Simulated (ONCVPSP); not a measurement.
# An ONCV potential for hafnium, from input to tests

Task: generate the file, and judge it by its errors in other configurations, its logarithmic derivatives, its ghosts and its cutoff.

Program: ONCVPSP 4.0.1. Reference atom: LDA (Perdew-Wang 92), scalar-relativistic, spherical and spin-unpolarised. All values are calculated.

## (1) Starting point

The settings as typed:

- element: hafnium (Hf, Z = 72)
- type: optimised norm-conserving Vanderbilt (ONCV)
- frozen core: [Kr] 4d10 4f14
- valence charge: 12
- reference configuration: 5s2 5p6 5d2 6s2
- partial waves: 5s+6s: rc 1.60 bohr, ncon 4, nbas 8, qcut 6.7 1/bohr, 2 projectors; 5p: rc 1.70 bohr, ncon 3, nbas 8, qcut 7.3 1/bohr, 2 projectors, debl 1.5 Ha; 5d: rc 2.40 bohr, ncon 4, nbas 9, qcut 7 1/bohr, 2 projectors, debl 2 Ha; f scattering state at 0.21 Ha: rc 2.45 bohr, ncon 4, nbas 8, qcut 4.1 1/bohr, 2 projectors, debl 1.2 Ha
- local potential: polynomial inside 1.50 bohr (lpopt 5, dvloc0 -1 Ha)
- core correction: not asked for

The outer shells as boxes (Hund's rule for the drawing; the calculation is spin-unpolarised):

```
[Kr] core
4d [↑↓][↑↓][↑↓][↑↓][↑↓]
4f [↑↓][↑↓][↑↓][↑↓][↑↓][↑↓][↑↓]
5s [↑↓]
5p [↑↓][↑↓][↑↓]
5d [↑ ][↑ ][  ][  ][  ]
6s [↑↓]
```

An earlier all-electron run gives the scale for the radii.

All-electron outer shells of the reference configuration (LDA (PZ), scalar-relativistic, ld1.x):

```csv
shell,level (eV),outermost node (bohr),outermost maximum (bohr)
5s,-67.17,0.55,1.01
5p,-35.71,0.60,1.16
4f,-17.03,–,0.45
6s,-5.27,1.37,2.89
5d,-2.87,0.67,1.71
6p,-1.47,1.66,4.05
```

## (2) The generation run

Input file Hf.dat:

```
# ATOM AND REFERENCE CONFIGURATION
# atsym  z   nc   nv     iexc    psfile
  Hf 72.00   10    4  -001012      upf
#
#   n    l    f
    1    0    2.00
    2    0    2.00
    2    1    6.00
    3    0    2.00
    3    1    6.00
    3    2   10.00
    4    0    2.00
    4    1    6.00
    4    2   10.00
    4    3   14.00
    5    0    2.00
    5    1    6.00
    5    2    2.00
    6    0    2.00
#
# PSEUDOPOTENTIAL AND OPTIMIZATION
# lmax
    3
#
#   l,   rc,      ep,       ncon, nbas, qcut
    0    1.60    0.00    4    8    6.70
    1    1.70    0.00    3    8    7.30
    2    2.40    0.00    4    9    7.00
    3    2.45    0.21    4    8    4.10
#
# LOCAL POTENTIAL
# lloc, lpopt,  rc(5),   dvloc0
    4    5    1.50   -1.00
#
# VANDERBILT-KLEINMAN-BYLANDER PROJECTORs
# l, nproj, debl
    0    2    2.10
    1    2    1.50
    2    2    2.00
    3    2    1.20
#
# MODEL CORE CHARGE
# icmod, fcfact, rcfact
    0    0.00    0.00
#
# LOG DERIVATIVE ANALYSIS
# epsh1, epsh2, depsh
   -4.00    5.00    0.02
#
# OUTPUT GRID
# rlmax, drl
    6.00    0.01
#
# TEST CONFIGURATIONS
# ncnf
    4
# nvcnf
#   n    l    f
    4
    5    0    2.00
    5    1    6.00
    5    2    2.00
    6    0    1.00
#
    4
    5    0    2.00
    5    1    6.00
    5    2    2.00
    6    0    0.00
#
    4
    5    0    2.00
    5    1    6.00
    5    2    1.00
    6    0    0.00
#
    5
    5    0    2.00
    5    1    6.00
    5    2    1.00
    6    0    2.00
    6    1    1.00
#
```

On the command line:

```
$ oncvpsp.x < Hf.dat > Hf.out
```

The output, Hf.out (without the consistency checks and plot data):

```text
ONCVPSP  (Optimized Norm-Conservinng Vanderbilt PSeudopotential)
scalar-relativistic version 4.0.1

#   n    l    f        energy (Ha)
    1    0    2.00    -2.3972387E+03
    2    0    2.00    -4.1001500E+02
    2    1    6.00    -3.6015364E+02
    3    0    2.00    -9.3402521E+01
    3    1    6.00    -7.8509237E+01
    3    2   10.00    -6.0851989E+01
    4    0    2.00    -1.8792582E+01
    4    1    6.00    -1.3904277E+01
    4    2   10.00    -7.5874576E+00
    4    3   14.00    -6.2598151E-01
    5    0    2.00    -2.4686265E+00
    5    1    6.00    -1.3125110E+00
    5    2    2.00    -1.0547595E-01
    6    0    2.00    -1.9335534E-01

Reference configufation results
  iterations    33
  all-electron total energy (Ha)   -1.50692003D+04

Begin loop to  construct optimized pseudo wave functions
and semi-local pseudopoentials for all angular momenta

Calculating optimized projector #   1

 for l=   0

    Fraction of norm inside rc  0.889785
    Optimizing pswf for qcut=   6.69 a_B^-1,  ecut=  22.39 Ha
    Residual kinetic energy error=  7.94D-05 Ha

    Energy error per electron        Cutoff
         Ha          eV             Ha
         0.01000     0.27211       14.66
         0.00100     0.02721       18.66
         0.00010     0.00272       22.65
         0.00001     0.00027       64.29

Calculating optimized projector #   2

 for l=   0

    Fraction of norm inside rc  0.042727
    Optimizing pswf for qcut=   6.69 a_B^-1,  ecut=  22.39 Ha
    Residual kinetic energy error=  3.26D-05 Ha

    Energy error per electron        Cutoff
         Ha          eV             Ha
         0.01000     0.27211       11.23
         0.00100     0.02721       16.71
         0.00010     0.00272       20.61
         0.00001     0.00027       31.34

   Wellstate for l =  1  n =  6
     eigenvalue =   0.1875
     asymptotic potential =   0.6875
     half-point radius =  4.1485

Calculating optimized projector #   1

 for l=   1

    Fraction of norm inside rc  0.800817
    Optimizing pswf for qcut=   7.31 a_B^-1,  ecut=  26.71 Ha
    Residual kinetic energy error=  3.17D-06 Ha

    Energy error per electron        Cutoff
         Ha          eV             Ha
         0.01000     0.27211        7.48
         0.00100     0.02721       16.87
         0.00010     0.00272       21.45
         0.00001     0.00027       25.10

Calculating optimized projector #   2

 for l=   1

    Fraction of norm inside rc  0.077462
    Optimizing pswf for qcut=   7.31 a_B^-1,  ecut=  26.71 Ha
    Residual kinetic energy error=  2.33D-06 Ha

    Energy error per electron        Cutoff
         Ha          eV             Ha
         0.01000     0.27211        6.47
         0.00100     0.02721       14.69
         0.00010     0.00272       20.83
         0.00001     0.00027       24.72

   Wellstate for l =  2  n =  7
     eigenvalue =   1.8945
     asymptotic potential =   2.3945
     half-point radius =  4.2455

Calculating optimized projector #   1

 for l=   2

    Fraction of norm inside rc  0.564870
    Optimizing pswf for qcut=   6.99 a_B^-1,  ecut=  24.46 Ha
    Residual kinetic energy error=  4.15D-09 Ha

    Energy error per electron        Cutoff
         Ha          eV             Ha
         0.01000     0.27211        8.88
         0.00100     0.02721       12.43
         0.00010     0.00272       15.53
         0.00001     0.00027       18.20

Calculating optimized projector #   2

 for l=   2

    Fraction of norm inside rc  0.189316
    Optimizing pswf for qcut=   6.99 a_B^-1,  ecut=  24.46 Ha
    Residual kinetic energy error=  2.78D-08 Ha

    Energy error per electron        Cutoff
         Ha          eV             Ha
         0.01000     0.27211       10.61
         0.00100     0.02721       13.76
         0.00010     0.00272       16.72
         0.00001     0.00027       19.36

   Wellstate for l =  3  n =  5
     eigenvalue =   0.2100
     asymptotic potential =   0.7100
     half-point radius = 11.0292

   Wellstate for l =  3  n =  6
     eigenvalue =   1.4100
     asymptotic potential =   1.9100
     half-point radius =  4.6194

Calculating optimized projector #   1

 for l=   3

    Fraction of norm inside rc  0.008744
    Optimizing pswf for qcut=   4.10 a_B^-1,  ecut=   8.42 Ha
    Residual kinetic energy error=  6.28D-05 Ha

    Energy error per electron        Cutoff
         Ha          eV             Ha
         0.01000     0.27211        0.95
         0.00100     0.02721        3.28
         0.00010     0.00272        7.57
         0.00001     0.00027       33.38

Calculating optimized projector #   2

 for l=   3

    Fraction of norm inside rc  0.317135
    Optimizing pswf for qcut=   4.10 a_B^-1,  ecut=   8.42 Ha
    Residual kinetic energy error=  9.51D-02 Ha

    Energy error per electron        Cutoff
         Ha          eV             Ha
         0.01000     0.27211       33.14
         0.00100     0.02721       55.47
         0.00010     0.00272       66.92
         0.00001     0.00027       92.32

Construct Vanderbilt / Kleinmman-Bylander projectors

B matrix Hermiticity error, ll=   0
   1   2    2.6637E-04

  Orthonormal projector coefficients  1.0221E+01  1.4626E+00

B matrix Hermiticity error, ll=   1
   1   2    1.8125E-04

  Orthonormal projector coefficients  6.0116E+00  1.0447E+00

B matrix Hermiticity error, ll=   2
   1   2   -1.3598E-04

  Orthonormal projector coefficients  3.1899E+00  4.9087E-01

B matrix Hermiticity error, ll=   3
   1   2    1.3476E-05

  Orthonormal projector coefficients -1.9326E+02  1.1571E+00

Pseudoatom total energy  -49.335024

Diagnostic tests using Vanderbilt-Kleinman-Bylander pseudopotentials
  1 or more projectors used as specified by nproj input data

   l    rcore       rmatch      e in        delta e   norm test  slope test

   0   1.6086727   1.6575155  -2.4686265  -0.0000007   1.0001840   1.0001856
   0   1.6086727   1.6575155  -0.1933553   0.0000046   1.0000548   1.0000471

   1   1.7078413   1.7596950  -1.3125110   0.0000175   1.0001427   1.0001721
   1   1.7078413   1.7596950   0.1874890   0.0000052   1.0003291   1.0003291

   2   2.4017755   2.4746986  -0.1054760   0.0000005   1.0000347   1.0000401
   2   2.4017755   2.4746986   1.8945240   0.0000297   1.0001622   1.0001622

   3   2.4599389   2.5346280   0.2100000   0.0000059   1.0000817   1.0000817
run_diag: lschvkbbe ERROR   2   4   3  60  1.40999999E+00  1.21899999E+00
   3   2.4599389   2.5346280   1.4100000  -0.1910000   0.2129545   0.4146063

 Testing for bound ghosts
   n   l    E NL Schr. Eq   E Basis Diag.   E Cutoff

   1   0       -2.468627       -2.468625    101.90
   2   0       -0.193351       -0.101414    101.90

   2   1       -1.312494       -1.312475    103.96

   3   2       -0.105475       -0.102735     76.76

       3                     -160.249411     63.52  WARNING - GHOST(-)

 Testing for highly-localized positive-energy ghosts
       l    <radius>/rc     E Basis Diag.   E Cutoff

       3        0.404069       22.927714     63.52  WARNING - GHOST(+)

       3        0.626911       37.933322     63.52  WARNING - GHOST(+)

Test configuration 0

   n   l     f        eae           eps        diff
   1   0  2.0000-2397.23871412
   2   0  2.0000 -410.01499854
   2   1  6.0000 -360.15364332
   3   0  2.0000  -93.40252143
   3   1  6.0000  -78.50923698
   3   2 10.0000  -60.85198854
   4   0  2.0000  -18.79258160
   4   1  6.0000  -13.90427688
   4   2 10.0000   -7.58745763
   4   3 14.0000   -0.62598151
   5   0  2.0000   -2.46862654   -2.46862722   -6.80D-07
   5   1  6.0000   -1.31251104   -1.31249355    1.75D-05
   5   2  2.0000   -0.10547595   -0.10547550    4.58D-07
   6   0  2.0000   -0.19335534   -0.19335069    4.65D-06

    Total energies and differences
      AE_ref= -1.50692003D+04  AE_tst= -1.50692003D+04  dif=  0.00D+00
      PS_ref= -4.93350238D+01  PS_tst= -4.93350238D+01  dif= -1.42D-14
      PSP excitation error=  1.42D-14

Test configuration 1

   n   l     f        eae           eps        diff
   1   0  2.0000-2397.49894678
   2   0  2.0000 -410.27367216
   2   1  6.0000 -360.41238889
   3   0  2.0000  -93.66109344
   3   1  6.0000  -78.76781278
   3   2 10.0000  -61.11048953
   4   0  2.0000  -19.05122251
   4   1  6.0000  -14.16291544
   4   2 10.0000   -7.84603645
   4   3 14.0000   -0.88443182
   5   0  2.0000   -2.72694680   -2.72776783   -8.21D-04
   5   1  6.0000   -1.57080009   -1.57133980   -5.40D-04
   5   2  2.0000   -0.34843215   -0.34843526   -3.11D-06
   6   0  1.0000   -0.41357886   -0.41340865    1.70D-04

    Total energies and differences
      AE_ref= -1.50692003D+04  AE_tst= -1.50688993D+04  dif=  3.01D-01
      PS_ref= -4.93350238D+01  PS_tst= -4.90339903D+01  dif=  3.01D-01
      PSP excitation error= -3.03D-05

Test configuration 2

   n   l     f        eae           eps        diff
   1   0  2.0000-2397.80308824
   2   0  2.0000 -410.57562297
   2   1  6.0000 -360.71445495
   3   0  2.0000  -93.96246474
   3   1  6.0000  -79.06919399
   3   2 10.0000  -61.41182930
   4   0  2.0000  -19.35275809
   4   1  6.0000  -14.46448784
   4   2 10.0000   -8.14757708
   4   3 14.0000   -1.18567595
   5   0  2.0000   -3.02779201   -3.03035720   -2.57D-03
   5   1  6.0000   -1.87036714   -1.87206485   -1.70D-03
   5   2  2.0000   -0.62529292   -0.62526842    2.45D-05

    Total energies and differences
      AE_ref= -1.50692003D+04  AE_tst= -1.50683666D+04  dif=  8.34D-01
      PS_ref= -4.93350238D+01  PS_tst= -4.85015102D+01  dif=  8.34D-01
      PSP excitation error=  1.76D-04

Test configuration 3

psatom: WARNING lschvkbb convergence error n,l,iter=   3   2   4
ea(ii),et,emin,emax -1.147511E-01 -1.262262E-01 -1.262262E-01 -1.262262E-01
run_config: WARNING for fully non-local PS atom, stg. 1
 WARNING no output for configuration 4

Test configuration 4

   n   l     f        eae           eps        diff
   1   0  2.0000-2397.36378418
   2   0  2.0000 -410.14292607
   2   1  6.0000 -360.28144639
   3   0  2.0000  -93.52893946
   3   1  6.0000  -78.63565967
   3   2 10.0000  -60.97880635
   4   0  2.0000  -18.91950566
   4   1  6.0000  -14.03142117
   4   2 10.0000   -7.71498687
   4   3 14.0000   -0.75336844
   5   0  2.0000   -2.59610079   -2.59851079   -2.41D-03
   5   1  6.0000   -1.43429760   -1.43596730   -1.67D-03
   5   2  1.0000   -0.19133194   -0.19170439   -3.72D-04
   6   0  2.0000   -0.24719337   -0.24728332   -9.00D-05
   6   1  1.0000   -0.08699948   -0.08704270   -4.32D-05

    Total energies and differences
      AE_ref= -1.50692003D+04  AE_tst= -1.50691235D+04  dif=  7.68D-02
      PS_ref= -4.93350238D+01  PS_tst= -4.92582088D+01  dif=  7.68D-02
      PSP excitation error= -4.79D-05
```

Run time: 5.3 s. Hardware: 1 thread of AMD EPYC 9R45, shared host.

All-electron and pseudo partial waves u(r) = r·R(r), from the program's wave files:

```
r (bohr)    5d AE   5d PS    5p AE   5p PS
   0.123   0.1780  0.0018   0.2821  0.0240
   0.245  -0.0647  0.0135  -0.0386  0.0934
   0.368  -0.2615  0.0430  -0.4966  0.2040
   0.490  -0.2301  0.0931  -0.3549  0.3443
   0.613  -0.0782  0.1633   0.0581  0.5019
   0.735   0.0998  0.2469   0.4596  0.6569
   0.858   0.2631  0.3372   0.7525  0.7934
   0.980   0.3945  0.4242   0.9210  0.8937
   1.103   0.4947  0.5021   0.9906  0.9495
   1.225   0.5655  0.5646   0.9889  0.9584
   1.348   0.6131  0.6108   0.9416  0.9260
   1.470   0.6418  0.6403   0.8686  0.8635
   1.593   0.6562  0.6558   0.7826  0.7818
   1.715   0.6596  0.6597   0.6938  0.6937
   1.838   0.6549  0.6551   0.6067  0.6066
   1.960   0.6444  0.6445   0.5258  0.5258
   2.083   0.6295  0.6295   0.4517  0.4516
   2.205   0.6119  0.6118   0.3861  0.3860
   2.328   0.5921  0.5920   0.3279  0.3279
   2.450   0.5712  0.5712   0.2778  0.2778
   2.573   0.5494  0.5494   0.2342  0.2342
   2.695   0.5275  0.5275   0.1971  0.1971
   2.818   0.5054  0.5054   0.1653  0.1653
   2.940   0.4837  0.4837   0.1385  0.1385
   3.063   0.4622  0.4621   0.1157  0.1157
   3.185   0.4412  0.4412   0.0967  0.0967
```

## (3) Transferability, from the output's test configurations

1 test gave no usable result (5s2 5p6 5d1 6s0).

Energies count from the reference configuration 5s2 5p6 5d2 6s2; the error is all-electron less pseudo.

| valence configuration | charge | ΔE all-electron (eV) | error AE − PS (meV) |
| --- | --- | --- | --- |
| 5s2 5p6 5d2 6s1 | +1 | 8.191 | -0.8 |
| 5s2 5p6 5d2 6s0 | +2 | 22.686 | +4.8 |
| 5s2 5p6 5d1 6s2 6p1 | 0 | 2.089 | -1.3 |

## (4) Scattering by logarithmic derivatives

Taken from the files of the generation run. The phase is arctan(r·R′/R) of the radial function R, unwrapped, with energies in Ha. A pole is an energy at which the radial function vanishes at the test radius. The pseudo phase is shifted by a multiple of π to meet the all-electron one at the reference energy. Levels narrower than the energy grid can be missing from the poles. The last column is the largest difference on the grid between −0.5 and +0.5 Ha.

```tsv
channel	radius (bohr)	reference (Ha)	poles AE	poles PS	energies with phases within 0.05 rad (Ha)	largest difference near zero (rad)
s	1.63	-0.19	-1.65	-1.65	the whole range	0.000
p	1.73	-1.31	-0.30	-0.30	the whole range	0.000
d	2.43	-0.11	0.46, 4.44	0.46, 4.43	the whole range	0.000
f	2.49	0.21	-0.61, 2.26	2.18	-0.5 to 2.5	0.018
```

Phases (rad) along the scan:

```
E (Ha)    f AE    f PS    p AE    p PS
 -3.98   1.415  -1.718   1.207   1.207
 -3.50   1.404  -1.728   1.136   1.136
 -3.02   1.391  -1.740   1.010   1.009
 -2.54   1.374  -1.755   0.726   0.726
 -2.06   1.353  -1.775  -0.060  -0.061
 -1.58   1.322  -1.802  -0.990  -0.990
 -1.10   1.273  -1.842  -1.347  -1.347
 -0.62  -1.518  -1.908  -1.504  -1.504
 -0.14  -2.033  -2.037  -1.599  -1.599
  0.34  -2.395  -2.396  -1.672  -1.672
  0.82  -3.593  -3.602  -1.740  -1.740
  1.30  -4.364  -4.364  -1.818  -1.818
  1.78  -4.593  -4.596  -1.923  -1.923
  2.26  -4.713  -4.734  -2.095  -2.097
  2.74  -4.817  -4.927  -2.440  -2.451
  3.22  -4.984  -6.239  -3.155  -3.188
  3.70  -5.709  -7.533  -3.870  -3.901
  4.18  -7.370  -7.694  -4.213  -4.235
  4.66  -7.652  -7.757  -4.378  -4.396
```

## (5) Convergence and ghost test

From the same output: the cutoffs (Ha) at which the residual kinetic energy of the hardest occupied pseudo-wave falls to 1 and 0.1 mHa per electron are 19 Ha and 23 Ha.

The program's own ghost test: GHOST(-) flagged for f at -4360.6 eV; GHOST(+) flagged for f at 623.9 eV, f at 1032.2 eV.

Cutoff (Ha) at which the first wave of each channel reaches a given error (Ha per electron):

```
  error     s     p     d     f
1.0e-02  14.7   7.5   8.9   1.0
3.2e-03  16.7  12.7  10.7   1.7
1.0e-03  18.7  16.9  12.4   3.3
3.2e-04  20.2  19.4  14.0   5.5
1.0e-04  22.6  21.4  15.5   7.6
3.2e-05  40.7  23.1  16.9  12.6
1.0e-05  64.3  25.1  18.2  33.4
```

## (6) Outcome

```
                                                quantity                                            value
  cutoffs for 1 and 0.1 mHa per electron, occupied waves                                  19 Ha and 23 Ha
                                            bound ghosts                                 f at -4360.61 eV
                                          GHOST(+) flags                        f at 624 eV, f at 1032 eV
                            largest test error (AE − PS)  +4.8 meV, for 5s2 5p6 5d2 6s0 (1 test unsolved)
largest phase difference near zero energy, channels read                                        0.018 rad
```

What this shows: A bound ghost (f) makes it unfit for use: electrons would fall into a state below the valence levels of that channel. The worst test, 5s2 5p6 5d2 6s0, is off by 4.8 meV on 22.7 eV; by total energies transferability rates as very good where solved. Atomic tests can pass in spite of a ghost, since they solve only for the levels asked. Of the tests 1 gave no usable result, which is a warning in itself. The potential is of middling hardness: the looser tolerance needs 19 Ha. Near zero energy the phases of the channels with partial waves agree within 0.018 rad. The program also flags highly localised states, GHOST(+) (f). Note that the frozen 4f shell (-17 eV) lies no deeper than the valence 5s shell (-67 eV). These are tests on the free atom; a crystal test is still owed.
